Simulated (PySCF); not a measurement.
# C2H2BrF: NMR shieldings, spin-spin couplings, relativistic core levels

Aim: compute the NMR shieldings, spin-spin couplings, relativistic core levels of C2H2BrF (`C=C(F)Br`).

Programs: PySCF 2.14.0, with routines of our own; each step states its level. All values are computed. Atoms count from 0.

### 1 The starting structure

6 atoms, charge 0, multiplicity 1; geometry from: GFN2-xTB.

### 2 Geometry optimisation at PBE0-D3(BJ)/def2-SVP

Job settings and geometry (Å):

```
{"job": {"xc": "PBE0", "basis": "def2-SVP", "d3": "d3bj", "grid": 1, "maxiter": 30, "shake": 0.01, "kind": "geom"}, "charge": 0, "multiplicity": 1}
C     -0.720460    -0.245720    -0.110380
C      0.461170     0.259050     0.082300
F      0.688820     1.551310     0.291920
Br     2.091980    -0.756360     0.097880
H     -1.599240     0.425090    -0.118850
H     -0.898110    -1.263380    -0.287540
```

The run is started by

```bash
$ OMP_NUM_THREADS=1 python heavy_run.py task.json out
```

This one command runs all jobs of the session in turn.

The log of the run:

```text
step   0  E = -2750.44502406  max force = 0.044163
step   1  E = -2750.44102425  max force = 0.021677
step   2  E = -2750.44326382  max force = 0.015638
step   3  E = -2750.44655358  max force = 0.010967
step   4  E = -2750.44699690  max force = 0.009019
step   5  E = -2750.44808650  max force = 0.002597
step   6  E = -2750.44811805  max force = 0.000403
step   7  E = -2750.44812096  max force = 0.000126
optimisation converged
```

Wall time 32 s (1 thread of Arm Neoverse N1, shared host); peak memory 0.36 GiB.

Relaxation path: (the energy doesn't fall at every step)

```csv
step,energy from step 0 (eV),largest force component (eV/Å)
0,0.0000,2.2710
1,0.1088,1.1147
2,0.0479,0.8041
3,-0.0416,0.5639
4,-0.0537,0.4638
5,-0.0833,0.1335
6,-0.0842,0.0207
7,-0.0843,0.0065
```

Close pairs (by a distance rule), those that changed most:

```csv
bond,before (Å),after (Å),change (Å)
C1–Br3,1.921,1.877,-0.045
C0–H5,1.048,1.088,+0.040
C0–C1,1.299,1.327,+0.027
C0–H4,1.106,1.092,-0.014
C1–F2,1.329,1.318,-0.010
```

The end geometry stands in the next job.

```csv
at the end point,value
point group (found at 0.08 Å tolerance),Cs
"rotational constants (GHz, main isotopes)","10.717, 3.111, 2.411"
dipole moment (D),1.17
```

### 3 NMR shieldings: PBE0/pcJ-1 Br:dyall-v2z, spin–orbit

Job settings and geometry (Å):

```
{"job": {"kind": "hnmr", "xc": "PBE0", "basis": {"default": "pcJ-1", "Br": "dyall-v2z"}, "rel": "so"}, "charge": 0, "multiplicity": 1}
C     -0.617160    -0.416659     0.228182
C      0.427295     0.344466    -0.072022
F      0.862064     1.310788     0.712292
Br     1.449439     0.181018    -1.637301
H     -1.146591    -0.241092     1.166487
H     -0.945256    -1.206030    -0.445157
```

Level: PBE0/pcJ-1 Br:dyall-v2z GIAO NMR shielding, X2C with spin-orbit coupling, screened-nuclear two-electron part, Gaussian nuclei, gas phase.

The log of the run:

```text
spin-free SCF
coarse grid: 27936 points
cycle   1  E = -2783.1099863794  dE =  4.161e-01  |g| = 5.717e-01  |ddm| = 2.160e+00
cycle   2  E = -2783.0236295221  dE =  8.636e-02  |g| = 8.524e-01  |ddm| = 7.724e-01
cycle   3  E = -2783.1643096643  dE = -1.407e-01  |g| = 9.084e-02  |ddm| = 5.369e-01
cycle   4  E = -2783.1656528910  dE = -1.343e-03  |g| = 6.133e-02  |ddm| = 1.207e-01
cycle   5  E = -2783.1663564890  dE = -7.036e-04  |g| = 1.054e-02  |ddm| = 4.802e-02
cycle   6  E = -2783.1663748047  dE = -1.832e-05  |g| = 2.836e-03  |ddm| = 8.376e-03
cycle   7  E = -2783.1663766228  dE = -1.818e-06  |g| = 5.998e-04  |ddm| = 2.666e-03
final grid: 57840 points
cycle   8  E = -2783.1665588359  dE = -1.942e-08  |g| = 1.032e-03  |ddm| = 1.645e-03
cycle   9  E = -2783.1665587053  dE =  1.306e-07  |g| = 1.261e-03  |ddm| = 1.802e-03
cycle  10  E = -2783.1665589828  dE = -2.776e-07  |g| = 1.318e-04  |ddm| = 1.071e-03
cycle  11  E = -2783.1665589831  dE = -2.588e-10  |g| = 1.160e-04  |ddm| = 1.489e-04
cycle  12  E = -2783.1665589862  dE = -3.100e-09  |g| = 1.127e-05  |ddm| = 7.957e-05
converged SCF energy = -2783.1665589862
two-component SCF
cycle   1  E = -2783.0997446735  dE = -2.783e+03  |FDS-SDF| = 2.194e+01
cycle   2  E = -2783.2444528718  dE = -1.447e-01  |FDS-SDF| = 9.658e-02
cycle   3  E = -2783.2445849407  dE = -1.321e-04  |FDS-SDF| = 4.069e-03
cycle   4  E = -2783.2445945619  dE = -9.621e-06  |FDS-SDF| = 1.884e-03
cycle   5  E = -2783.2445958095  dE = -1.248e-06  |FDS-SDF| = 9.709e-04
cycle   6  E = -2783.2445963115  dE = -5.020e-07  |FDS-SDF| = 1.436e-04
cycle   7  E = -2783.2445963278  dE = -1.626e-08  |FDS-SDF| = 6.915e-05
converged, E = -2783.2445963278

Field gradients (au) and densities at the nuclei (bohr^-3)
atom        Vxx        Vyy        Vzz        centre      nuclear mean
  0 C     -0.0545    -0.0814     0.1359        125.844        125.842
  1 C     -0.1348    -0.2468     0.3816        125.914        125.912
  2 F     -1.3090    -1.5953     2.9043        449.589        449.570
  3 Br    -3.9292    -4.4143     8.3435      40817.563      40757.810
  4 H     -0.1374    -0.1637     0.3011          0.463          0.463
  5 H     -0.1384    -0.1665     0.3049          0.465          0.465
without picture change
  3 Br                           8.6247                     66240.985

Core orbital energies (eV)
atom   shell        mean    spread
  3 Br 1s       -13365.229   0.000
  3 Br 2s        -1754.556   0.000
  3 Br 3s         -247.573   0.000
  3 Br 4s          -22.947   0.000
  3 Br 2p1/2     -1578.177   0.000
  3 Br 2p3/2     -1530.826   0.072
  3 Br 3p1/2      -185.868   0.000
  3 Br 3p3/2      -178.926   0.244
  3 Br 3d3/2       -71.944   0.273
  3 Br 3d5/2       -70.851   0.369

Shielding tensors (ppm)
atom      isotropic    diamagn.    paramagn.     s11        s22        s33       span
  0 C        82.77      255.59     -172.82     -16.68     121.64     143.34     160.02
  1 C        34.44      245.96     -211.52     -71.65      75.94      99.02     170.67
  2 F       233.43      469.95     -236.52     166.81     261.76     271.73     104.92
  3 Br     2277.90     2987.00     -709.10    1747.54    1903.24    3182.92    1435.39
  4 H        25.88       29.21       -3.33      22.12      24.19      31.33       9.21
  5 H        26.32       29.27       -2.95      23.73      24.07      31.15       7.42
```

It took 1.8 min on 1 thread of Arm Neoverse N1, shared host; peak memory 1.1 GiB.

From this job:

```csv
quantity,value
energy from spin-orbit coupling,-0.0780 Eh
```

### 4 Spin-spin couplings: PBE0/pcJ-1 Br:dyall-v2z, spin–orbit

Job settings and geometry (Å):

```
{"job": {"kind": "hj", "xc": "PBE0", "basis": {"default": "pcJ-1", "Br": "dyall-v2z"}, "rel": "so", "atoms": [3]}, "charge": 0, "multiplicity": 1}
C     -0.617160    -0.416659     0.228182
C      0.427295     0.344466    -0.072022
F      0.862064     1.310788     0.712292
Br     1.449439     0.181018    -1.637301
H     -1.146591    -0.241092     1.166487
H     -0.945256    -1.206030    -0.445157
```

Method: PBE0/pcJ-1 Br:dyall-v2z indirect spin-spin coupling, X2C with spin-orbit coupling, screened-nuclear two-electron part, Gaussian nuclei, gas phase.

The log of the run:

```text
spin-free SCF
coarse grid: 27936 points
cycle   1  E = -2783.1099863794  dE =  4.161e-01  |g| = 5.717e-01  |ddm| = 2.160e+00
cycle   2  E = -2783.0236295221  dE =  8.636e-02  |g| = 8.524e-01  |ddm| = 7.724e-01
cycle   3  E = -2783.1643096643  dE = -1.407e-01  |g| = 9.084e-02  |ddm| = 5.369e-01
cycle   4  E = -2783.1656528910  dE = -1.343e-03  |g| = 6.133e-02  |ddm| = 1.207e-01
cycle   5  E = -2783.1663564890  dE = -7.036e-04  |g| = 1.054e-02  |ddm| = 4.802e-02
cycle   6  E = -2783.1663748047  dE = -1.832e-05  |g| = 2.836e-03  |ddm| = 8.376e-03
cycle   7  E = -2783.1663766228  dE = -1.818e-06  |g| = 5.998e-04  |ddm| = 2.666e-03
final grid: 57840 points
cycle   8  E = -2783.1665588359  dE = -1.942e-08  |g| = 1.032e-03  |ddm| = 1.645e-03
cycle   9  E = -2783.1665587053  dE =  1.306e-07  |g| = 1.261e-03  |ddm| = 1.802e-03
cycle  10  E = -2783.1665589828  dE = -2.776e-07  |g| = 1.318e-04  |ddm| = 1.071e-03
cycle  11  E = -2783.1665589831  dE = -2.588e-10  |g| = 1.160e-04  |ddm| = 1.489e-04
cycle  12  E = -2783.1665589862  dE = -3.100e-09  |g| = 1.127e-05  |ddm| = 7.957e-05
converged SCF energy = -2783.1665589862
two-component SCF
cycle   1  E = -2783.0997446735  dE = -2.783e+03  |FDS-SDF| = 2.194e+01
cycle   2  E = -2783.2444528718  dE = -1.447e-01  |FDS-SDF| = 9.658e-02
cycle   3  E = -2783.2445849407  dE = -1.321e-04  |FDS-SDF| = 4.069e-03
cycle   4  E = -2783.2445945619  dE = -9.621e-06  |FDS-SDF| = 1.884e-03
cycle   5  E = -2783.2445958095  dE = -1.248e-06  |FDS-SDF| = 9.709e-04
cycle   6  E = -2783.2445963115  dE = -5.020e-07  |FDS-SDF| = 1.436e-04
cycle   7  E = -2783.2445963278  dE = -1.626e-08  |FDS-SDF| = 6.915e-05
converged, E = -2783.2445963278

Indirect spin-spin couplings
  i        j     bonds      J/Hz   K/1e19 T2/J   anisotropy/Hz
  3  79Br   0  13C    2       -0.07       -0.10       -79.2
  3  79Br   1  13C    1     -232.94     -306.70       232.8
  3  79Br   2  19F    2      -74.57      -26.23       445.4
  3  79Br   4   1H    3       10.89        3.60        52.2
  3  79Br   5   1H    3       -1.36       -0.45        19.2
```

Wall time 83 s (1 thread of Arm Neoverse N1, shared host); peak memory 0.74 GiB.

In short:

```csv
quantity,value
energy from spin-orbit coupling,-0.0780 Eh
```

### 5 Relativistic core levels: PBE0/pcJ-1 Br:dyall-v2z, spin–orbit

Job settings and geometry (Å):

```
{"job": {"kind": "hxps", "xc": "PBE0", "basis": {"default": "pcJ-1", "Br": "dyall-v2z"}, "rel": "so", "holes": [[3, "3d"]]}, "charge": 0, "multiplicity": 1}
C     -0.617160    -0.416659     0.228182
C      0.427295     0.344466    -0.072022
F      0.862064     1.310788     0.712292
Br     1.449439     0.181018    -1.637301
H     -1.146591    -0.241092     1.166487
H     -0.945256    -1.206030    -0.445157
```

Method: PBE0/pcJ-1 Br:dyall-v2z core ionisation, delta-SCF with one localised hole, X2C with spin-orbit coupling, screened-nuclear two-electron part, Gaussian nuclei, gas phase.

The log of the run:

```text
spin-free SCF
coarse grid: 27936 points
cycle   1  E = -2783.1099863794  dE =  4.161e-01  |g| = 5.717e-01  |ddm| = 2.160e+00
cycle   2  E = -2783.0236295221  dE =  8.636e-02  |g| = 8.524e-01  |ddm| = 7.724e-01
cycle   3  E = -2783.1643096643  dE = -1.407e-01  |g| = 9.084e-02  |ddm| = 5.369e-01
cycle   4  E = -2783.1656528910  dE = -1.343e-03  |g| = 6.133e-02  |ddm| = 1.207e-01
cycle   5  E = -2783.1663564890  dE = -7.036e-04  |g| = 1.054e-02  |ddm| = 4.802e-02
cycle   6  E = -2783.1663748047  dE = -1.832e-05  |g| = 2.836e-03  |ddm| = 8.376e-03
cycle   7  E = -2783.1663766228  dE = -1.818e-06  |g| = 5.998e-04  |ddm| = 2.666e-03
final grid: 57840 points
cycle   8  E = -2783.1665588359  dE = -1.942e-08  |g| = 1.032e-03  |ddm| = 1.645e-03
cycle   9  E = -2783.1665587053  dE =  1.306e-07  |g| = 1.261e-03  |ddm| = 1.802e-03
cycle  10  E = -2783.1665589828  dE = -2.776e-07  |g| = 1.318e-04  |ddm| = 1.071e-03
cycle  11  E = -2783.1665589831  dE = -2.588e-10  |g| = 1.160e-04  |ddm| = 1.489e-04
cycle  12  E = -2783.1665589862  dE = -3.100e-09  |g| = 1.127e-05  |ddm| = 7.957e-05
converged SCF energy = -2783.1665589862
two-component SCF
cycle   1  E = -2783.0997446735  dE = -2.783e+03  |FDS-SDF| = 2.194e+01
cycle   2  E = -2783.2444528718  dE = -1.447e-01  |FDS-SDF| = 9.658e-02
cycle   3  E = -2783.2445849407  dE = -1.321e-04  |FDS-SDF| = 4.069e-03
cycle   4  E = -2783.2445945619  dE = -9.621e-06  |FDS-SDF| = 1.884e-03
cycle   5  E = -2783.2445958095  dE = -1.248e-06  |FDS-SDF| = 9.709e-04
cycle   6  E = -2783.2445963115  dE = -5.020e-07  |FDS-SDF| = 1.436e-04
cycle   7  E = -2783.2445963278  dE = -1.626e-08  |FDS-SDF| = 6.915e-05
converged, E = -2783.2445963278

Field gradients (au) and densities at the nuclei (bohr^-3)
atom        Vxx        Vyy        Vzz        centre      nuclear mean
  0 C     -0.0545    -0.0814     0.1359        125.844        125.842
  1 C     -0.1348    -0.2468     0.3816        125.914        125.912
  2 F     -1.3090    -1.5953     2.9043        449.589        449.570
  3 Br    -3.9292    -4.4143     8.3435      40817.563      40757.810
  4 H     -0.1374    -0.1637     0.3011          0.463          0.463
  5 H     -0.1384    -0.1665     0.3049          0.465          0.465
without picture change
  3 Br                           8.6247                     66240.985

Core orbital energies (eV)
atom   shell        mean    spread
  3 Br 1s       -13365.229   0.000
  3 Br 2s        -1754.556   0.000
  3 Br 3s         -247.573   0.000
  3 Br 4s          -22.947   0.000
  3 Br 2p1/2     -1578.177   0.000
  3 Br 2p3/2     -1530.826   0.072
  3 Br 3p1/2      -185.868   0.000
  3 Br 3p3/2      -178.926   0.244
  3 Br 3d3/2       -71.944   0.273
  3 Br 3d5/2       -70.851   0.369

hole in 3d5/2 of atom 3
cycle   1  E = -2780.0735517644  dE = -2.780e+03  |FDS-SDF| = 2.202e+00
cycle   2  E = -2780.1876609494  dE = -1.141e-01  |FDS-SDF| = 2.179e+00
cycle   3  E = -2780.4286915453  dE = -2.410e-01  |FDS-SDF| = 1.494e-01
cycle   4  E = -2780.4303315635  dE = -1.640e-03  |FDS-SDF| = 8.470e-02
cycle   5  E = -2780.4315694736  dE = -1.238e-03  |FDS-SDF| = 1.461e-02
cycle   6  E = -2780.4316127233  dE = -4.325e-05  |FDS-SDF| = 5.107e-03
cycle   7  E = -2780.4316188439  dE = -6.121e-06  |FDS-SDF| = 9.520e-04
cycle   8  E = -2780.4316190507  dE = -2.069e-07  |FDS-SDF| = 5.982e-04
cycle   9  E = -2780.4316191326  dE = -8.190e-08  |FDS-SDF| = 1.080e-04
converged, E = -2780.4316191326

Core binding energies (eV)
atom   line    delta-SCF   -orbital   splitting
  3 Br 3d5/2      76.683      70.85     1.093
```

Run time: 58 s. Hardware: 1 thread of Arm Neoverse N1, shared host; peak memory 0.83 GiB.

In short:

```csv
quantity,value
energy from spin-orbit coupling,-0.0780 Eh
```

[end of part 1 of 2]
